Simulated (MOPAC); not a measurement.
# C2H6ClFGeSe (SMILES C[Se][Ge]([CH3])([F])[Cl]) at AM1, part 2 of 2

MOPAC 23.2.5. Earlier steps stand in the parts before.

## Step 3: The doublet cation: a geometry optimisation at AM1

c2h6clfgese.mop reads:

```
DOUBLET DISP UHF GNORM=0.05 CHARGE=1 CYCLES=300 AM1 AUX(PRECISION=6) THREADS=1
C2H6ClFGeSe

C     -1.276461 +1    -1.864102 +1     0.848346 +1
Se    -1.701073 +1    -0.722166 +1    -0.676134 +1
Ge    -0.245487 +1     1.174570 +1    -0.083162 +1
C      1.515120 +1     1.133312 +1    -0.986762 +1
F     -1.009868 +1     2.628546 +1    -0.552594 +1
Cl     0.019460 +1     1.224580 +1     2.044651 +1
H     -2.035693 +1    -2.669995 +1     0.803898 +1
H     -1.368292 +1    -1.275232 +1     1.780913 +1
H     -0.254834 +1    -2.265339 +1     0.712347 +1
H      2.102896 +1     2.013225 +1    -0.659321 +1
H      2.051770 +1     0.203141 +1    -0.720289 +1
H      1.359329 +1     1.177220 +1    -2.081979 +1
```

Launch:

```
$ mopac c2h6clfgese.mop
```

c2h6clfgese.out:

```text
MOPAC v23.2.5
AM1 CALCULATION RESULTS

 *  AM1        - The AM1 Hamiltonian to be used
 *  DOUBLET    - SPIN STATE DEFINED AS A DOUBLET
 *  UHF        - UNRESTRICTED HARTREE-FOCK CALCULATION
 *
 *
 *
 *                 CHARGE ON SYSTEM = +1
 *
 *
 *
 *  THREADS=1  - MULTI-THREADING NOT USED
 *  CYCLES=    - DO A MAXIMUM OF 300 STEPS
 *  GNORM      - EXIT WHEN GRADIENT NORM DROPS BELOW 0.050
 *  AUX        - OUTPUT AUXILIARY INFORMATION
 *  DISP       - PRINT DISPERSION AND HYDROGEN BOND ENERGIES
DOUBLET DISP UHF GNORM=0.05 CHARGE=1 CYCLES=300 AM1 AUX(PRECISION=6) THREADS=1
 C2H6ClFGeSe

   ATOM   CHEMICAL          X               Y               Z
  NUMBER   SYMBOL      (ANGSTROMS)     (ANGSTROMS)     (ANGSTROMS)

     1       C         -1.27646100  *  -1.86410200  *   0.84834600  *
     2      Se         -1.70107300  *  -0.72216600  *  -0.67613400  *
     3      Ge         -0.24548700  *   1.17457000  *  -0.08316200  *
     4       C          1.51512000  *   1.13331200  *  -0.98676200  *
     5       F         -1.00986800  *   2.62854600  *  -0.55259400  *
     6      Cl          0.01946000  *   1.22458000  *   2.04465100  *
     7       H         -2.03569300  *  -2.66999500  *   0.80389800  *
     8       H         -1.36829200  *  -1.27523200  *   1.78091300  *
     9       H         -0.25483400  *  -2.26533900  *   0.71234700  *
    10       H          2.10289600  *   2.01322500  *  -0.65932100  *
    11       H          2.05177000  *   0.20314100  *  -0.72028900  *
    12       H          1.35932900  *   1.17722000  *  -2.08197900  *

          CARTESIAN COORDINATES

    NO.       ATOM           X           Y           Z

     1         C         -1.2765     -1.8641      0.8483
     2        Se         -1.7011     -0.7222     -0.6761
     3        Ge         -0.2455      1.1746     -0.0832
     4         C          1.5151      1.1333     -0.9868
     5         F         -1.0099      2.6285     -0.5526
     6        Cl          0.0195      1.2246      2.0447
     7         H         -2.0357     -2.6700      0.8039
     8         H         -1.3683     -1.2752      1.7809
     9         H         -0.2548     -2.2653      0.7123
    10         H          2.1029      2.0132     -0.6593
    11         H          2.0518      0.2031     -0.7203
    12         H          1.3593      1.1772     -2.0820

           Empirical Formula: C2 H6 Se Ge F Cl  =    12 atoms

      MOLECULAR POINT GROUP   :   C1

 DOUBLET STATE CALCULATION

          UHF CALCULATION, NO. OF ALPHA ELECTRONS =   19
                           NO. OF BETA  ELECTRONS =   18

          Geometry optimization using EF

          DIAGONAL MATRIX USED AS START HESSIAN

 CYCLE:     1 TIME:   0.008 TIME LEFT:  2.00D  GRAD.:    48.268 HEAT:  85.31210
 CYCLE:     2 TIME:   0.000 TIME LEFT:  2.00D  GRAD.:    42.920 HEAT:  84.30087
 CYCLE:     3 TIME:   0.008 TIME LEFT:  2.00D  GRAD.:    23.133 HEAT:  83.62022
 CYCLE:     4 TIME:   0.000 TIME LEFT:  2.00D  GRAD.:    12.450 HEAT:  83.43595
 CYCLE:     5 TIME:   0.008 TIME LEFT:  2.00D  GRAD.:     9.390 HEAT:  83.37397
 CYCLE:     6 TIME:   0.000 TIME LEFT:  2.00D  GRAD.:    12.487 HEAT:  83.35664
 CYCLE:     7 TIME:   0.000 TIME LEFT:  2.00D  GRAD.:     9.160 HEAT:  83.29916
 CYCLE:     8 TIME:   0.000 TIME LEFT:  2.00D  GRAD.:     9.756 HEAT:  83.27587
 CYCLE:     9 TIME:   0.000 TIME LEFT:  2.00D  GRAD.:     5.634 HEAT:  83.23831
 CYCLE:    10 TIME:   0.008 TIME LEFT:  2.00D  GRAD.:     8.570 HEAT:  83.22879
[... 108 lines of further cycles ...]
 CYCLE:   119 TIME:   0.000 TIME LEFT:  2.00D  GRAD.:     0.063 HEAT:  83.07468
 CYCLE:   120 TIME:   0.008 TIME LEFT:  2.00D  GRAD.:     3.828 HEAT:  83.08173
 CYCLE:   121 TIME:   0.000 TIME LEFT:  2.00D  GRAD.:     1.324 HEAT:  83.07965
 CYCLE:   122 TIME:   0.008 TIME LEFT:  2.00D  GRAD.:     0.815 HEAT:  83.08158
 CYCLE:   123 TIME:   0.008 TIME LEFT:  2.00D  GRAD.:     2.314 HEAT:  83.08390
 CYCLE:   124 TIME:   0.000 TIME LEFT:  2.00D  GRAD.:     1.261 HEAT:  83.07850
 CYCLE:   125 TIME:   0.008 TIME LEFT:  2.00D  GRAD.:     1.911 HEAT:  83.08192
 CYCLE:   126 TIME:   0.000 TIME LEFT:  2.00D  GRAD.:     0.344 HEAT:  83.07962
 CYCLE:   127 TIME:   0.000 TIME LEFT:  2.00D  GRAD.:     0.447 HEAT:  83.07791
 CYCLE:   128 TIME:   0.008 TIME LEFT:  2.00D  GRAD.:     0.090 HEAT:  83.07786

 HEAT OF FORMATION IS ESSENTIALLY STATIONARY

 -------------------------------------------------------------------------------
 DOUBLET DISP UHF GNORM=0.05 CHARGE=1 CYCLES=300 AM1 AUX(PRECISION=6) THREADS=1
 C2H6ClFGeSe

     GEOMETRY OPTIMISED USING EIGENVECTOR FOLLOWING (EF).
     SCF FIELD WAS ACHIEVED

                              AM1 CALCULATION

          FINAL HEAT OF FORMATION =         83.07786 KCAL/MOL =     347.59778 KJ/MOL

          TOTAL ENERGY            =     -32741.82357 KCAL/MOL = ELECTRONIC ENERGY + CORE-CORE REPULSION
          ENERGY OF ATOMS         =      32824.90143 KCAL/MOL
                              SUM =         83.07786 KCAL/MOL
          DISPERSION ENERGY       =          0.00000 KCAL/MOL
                              SUM =         83.07786 KCAL/MOL = FINAL HEAT OF FORMATION

          TOTAL ENERGY            =      -1419.81985 EV
          ELECTRONIC ENERGY       =      -4222.58254 EV
          CORE-CORE REPULSION     =       2802.76269 EV
          COSMO AREA              =        164.03 SQUARE ANGSTROMS
          COSMO VOLUME            =        165.21 CUBIC ANGSTROMS

          GRADIENT NORM           =          0.09038          =       0.02609 PER ATOM
          IONIZATION POTENTIAL    =         14.320953 EV
          ALPHA SOMO LUMO (EV)    =        -14.321 -7.131
          BETA  SOMO LUMO (EV)    =        -14.400 -7.757
          NO. OF ALPHA ELECTRONS  =         19
          NO. OF BETA  ELECTRONS  =         18
          MOLECULAR WEIGHT        =        236.0708         POINT GROUP:  C1

          MOLECULAR DIMENSIONS (Angstroms)

            Atom       Atom       Distance
            H    10    H     7     6.51709
            H     9    F     5     3.99009
           Cl     6    H    12     3.82272

          SCF CALCULATIONS        =        148

          WALL-CLOCK TIME         =      0.273 SECONDS
          COMPUTATION TIME        =      0.269 SECONDS

   ATOM   CHEMICAL          X               Y               Z
  NUMBER   SYMBOL      (ANGSTROMS)     (ANGSTROMS)     (ANGSTROMS)

     1       C         -1.34278028  *  -1.83163627  *   0.83409856  *
     2      Se         -1.68582282  *  -0.75709389  *  -0.67050425  *
     3      Ge         -0.18651967  *   1.20657974  *  -0.06529388  *
     4       C          1.56546657  *   1.19029904  *  -1.01996181  *
     5       F         -1.09009169  *   2.56370425  *  -0.57988552  *
     6      Cl         -0.01030807  *   1.18988304  *   2.05723208  *
     7       H         -2.23741586  *  -2.47396110  *   1.01411399  *
     8       H         -1.13567016  *  -1.23913207  *   1.75590257  *
     9       H         -0.46759874  *  -2.49352740  *   0.62913188  *
    10       H          2.16045024  *   2.04396495  *  -0.63501427  *
    11       H          2.09522678  *   0.24102273  *  -0.81851333  *
    12       H          1.38476466  *   1.32065182  *  -2.10385533  *

                             CARTESIAN COORDINATES

   1    C       -1.342780284    -1.831636267     0.834098564
   2   Se       -1.685822816    -0.757093892    -0.670504246
   3   Ge       -0.186519669     1.206579741    -0.065293879
   4    C        1.565466568     1.190299037    -1.019961812
   5    F       -1.090091692     2.563704246    -0.579885524
   6   Cl       -0.010308070     1.189883037     2.057232081
   7    H       -2.237415865    -2.473961098     1.014113991
   8    H       -1.135670159    -1.239132071     1.755902565
   9    H       -0.467598743    -2.493527398     0.629131882
  10    H        2.160450236     2.043964947    -0.635014270
  11    H        2.095226777     0.241022727    -0.818513331
  12    H        1.384764663     1.320651824    -2.103855329

           Empirical Formula: C2 H6 Se Ge F Cl  =    12 atoms

      MOLECULAR POINT GROUP   :   C1

          ALPHA EIGENVALUES
 -50.82622 -40.51882 -34.21986 -32.66406 -25.77233 -19.75341 -19.43066 -19.26507
 -19.11040 -18.58026 -17.70662 -17.51773 -17.45545 -17.16655 -16.37382 -16.09590
 -15.62534 -14.74233 -14.32095  -7.13143  -5.17547  -4.86285  -3.68629  -2.70254
  -0.86615  -0.76969  -0.00229   0.47954   0.51030   1.15829

           BETA EIGENVALUES
 -50.91667 -40.54054 -34.02178 -32.65616 -21.36227 -19.68643 -19.40328 -19.27461
 -18.89912 -18.68732 -17.74320 -17.53575 -17.48651 -16.63869 -16.40243 -16.08356
 -15.49222 -14.40008  -7.75737  -7.02553  -4.95016  -4.71378  -3.72094  -2.78348
  -0.84835  -0.77468  -0.01210   0.48587   0.51349   1.16363

              NET ATOMIC CHARGES AND DIPOLE CONTRIBUTIONS

  ATOM NO.   TYPE          CHARGE      No. of ELECS.   s-Pop       p-Pop
    1          C          -0.552444        4.5524     1.29286     3.25958
    2         Se           1.019828        4.9802     1.96112     3.01905
    3         Ge           0.783850        3.2161     0.85570     2.36045
    4          C          -0.419364        4.4194     1.26225     3.15711
    5          F          -0.380998        7.3810     1.90654     5.47446
    6         Cl          -0.270861        7.2709     1.98385     5.28701
    7          H           0.155605        0.8444     0.84439
    8          H           0.158471        0.8415     0.84153
    9          H           0.153714        0.8463     0.84629
   10          H           0.133940        0.8661     0.86606
   11          H           0.106207        0.8938     0.89379
   12          H           0.112052        0.8879     0.88795
 DIPOLE           X         Y         Z       TOTAL
 POINT-CHG.    -2.899    -7.632    -4.741     9.441
 HYBRID         0.452     0.725     1.129     1.416
 SUM           -2.447    -6.907    -3.613     8.170

          ATOMIC ORBITAL ELECTRON POPULATIONS

     Atom    s        px        py        pz
    1  C   1.29286   1.10441   1.08812   1.06705
    2 Se   1.96112   1.04178   1.02943   0.94784
    3 Ge   0.85570   0.86175   0.73720   0.76150
    4  C   1.26225   1.02680   1.07670   1.05362
    5  F   1.90654   1.83655   1.72219   1.91572
    6 Cl   1.98385   1.97584   1.96842   1.34276
    7  H   0.84439
    8  H   0.84153
    9  H   0.84629
   10  H   0.86606
   11  H   0.89379
   12  H   0.88795

                    (SZ)    =    0.500000
                    (S**2)  =    0.844397

          ATOMIC ORBITAL SPIN POPULATIONS

    Atom   Total    s     px     py     pz
         Atomic
    1  C -0.0824 -0.008 -0.005 -0.029 -0.040
    2 Se  1.3052  0.014  0.665  0.341  0.285
    3 Ge -0.2696 -0.079 -0.072 -0.102 -0.016
    4  C  0.0174  0.000  0.012  0.001  0.004
    5  F -0.0191 -0.001 -0.010 -0.006 -0.002
    6 Cl -0.0071 -0.000 -0.005 -0.006  0.005
    7  H  0.0137  0.014
    8  H  0.0144  0.014
    9  H  0.0314  0.031
   10  H -0.0024 -0.002
   11  H -0.0007 -0.001
   12  H -0.0007 -0.001

 *                    *
 * JOB ENDED NORMALLY *
 *                    *

 TOTAL JOB TIME:             0.27 SECONDS

 == MOPAC DONE ==
```

It took 0.3 s on 1 thread of Intel Xeon 6975P-C (Granite Rapids), shared host.

Steps, from the record of the run:

```tsv
step	energy from the first frame kept (eV)	largest force (eV/Å)
0	0.0000	1.4076
6	-0.0873	0.1656
12	-0.0934	0.0793
18	-0.0951	0.0179
24	-0.0956	0.0187
30	-0.0958	0.0125
36	-0.0961	0.0169
42	-0.0964	0.0226
48	-0.0967	0.0282
54	-0.0966	0.0504
60	-0.0968	0.0512
66	-0.0969	0.0310
72	-0.0970	0.0046
78	-0.0970	0.0051
84	-0.0970	0.0019
90	-0.0970	0.0114
96	-0.0970	0.0039
102	-0.0971	0.0016
108	-0.0970	0.0036
114	-0.0970	0.0185
120	-0.0968	0.0349
126	-0.0969	0.0125
127	-0.0969	0.0025
```

After the run. Bond lengths: C1–Se2 1.880 Å, Se2–Ge3 2.544 Å, Ge3–C4 1.995 Å, Ge3–F5 1.710 Å, Ge3–Cl6 2.130 Å, C1–H7 1.116 Å, C1–H8 1.115 Å, C1–H9 1.116 Å, C4–H10 1.109 Å, C4–H11 1.106 Å, C4–H12 1.107 Å. Some angles: C1–Se2–Ge3 98.2°, Se2–Ge3–C4 113.4°, Se2–Ge3–F5 103.3°, Se2–Ge3–Cl6 106.2°, C4–Ge3–F5 109.1°, C4–Ge3–Cl6 113.8°, F5–Ge3–Cl6 110.5°, Se2–C1–H7 108.2°, Se2–C1–H8 113.1°, Se2–C1–H9 109.6°.

## Step 4: What came out

This closing draws on all 2 parts.

Level: AM1.

| quantity | value |
| --- | --- |
| run 1, AM1: total energy at the end | -52.47657 Eh |
| run 1, AM1: dipole moment | 2.37 D |
| run 1, AM1: HOMO energy | -8.49 eV |
| run 1, AM1: LUMO energy | -2.53 eV |
| run 1, AM1: HOMO–LUMO gap | 5.96 eV |
| run 1, AM1: heat of formation | -104.6 kcal/mol |
| doublet cation: total energy at the end | -52.17742 Eh |
| doublet cation: HOMO energy (over α and β) | -14.32 eV |
| doublet cation: LUMO energy (over α and β) | -7.76 eV |
| doublet cation: heat of formation | 83.1 kcal/mol |
| doublet cation: ⟨S²⟩ | 0.844 |
| adiabatic ionisation energy (to the doublet cation, no zero-point term) | 8.140 eV |

**Reading.** The adiabatic ionisation energy (to the doublet cation, no zero-point term) is 8.14 eV (785 kJ/mol). The optimisation (run 1, AM1) took 90 steps and changed the energy by -0.250 eV. The optimisation (doublet cation) took 127 steps and changed the energy by -0.097 eV.
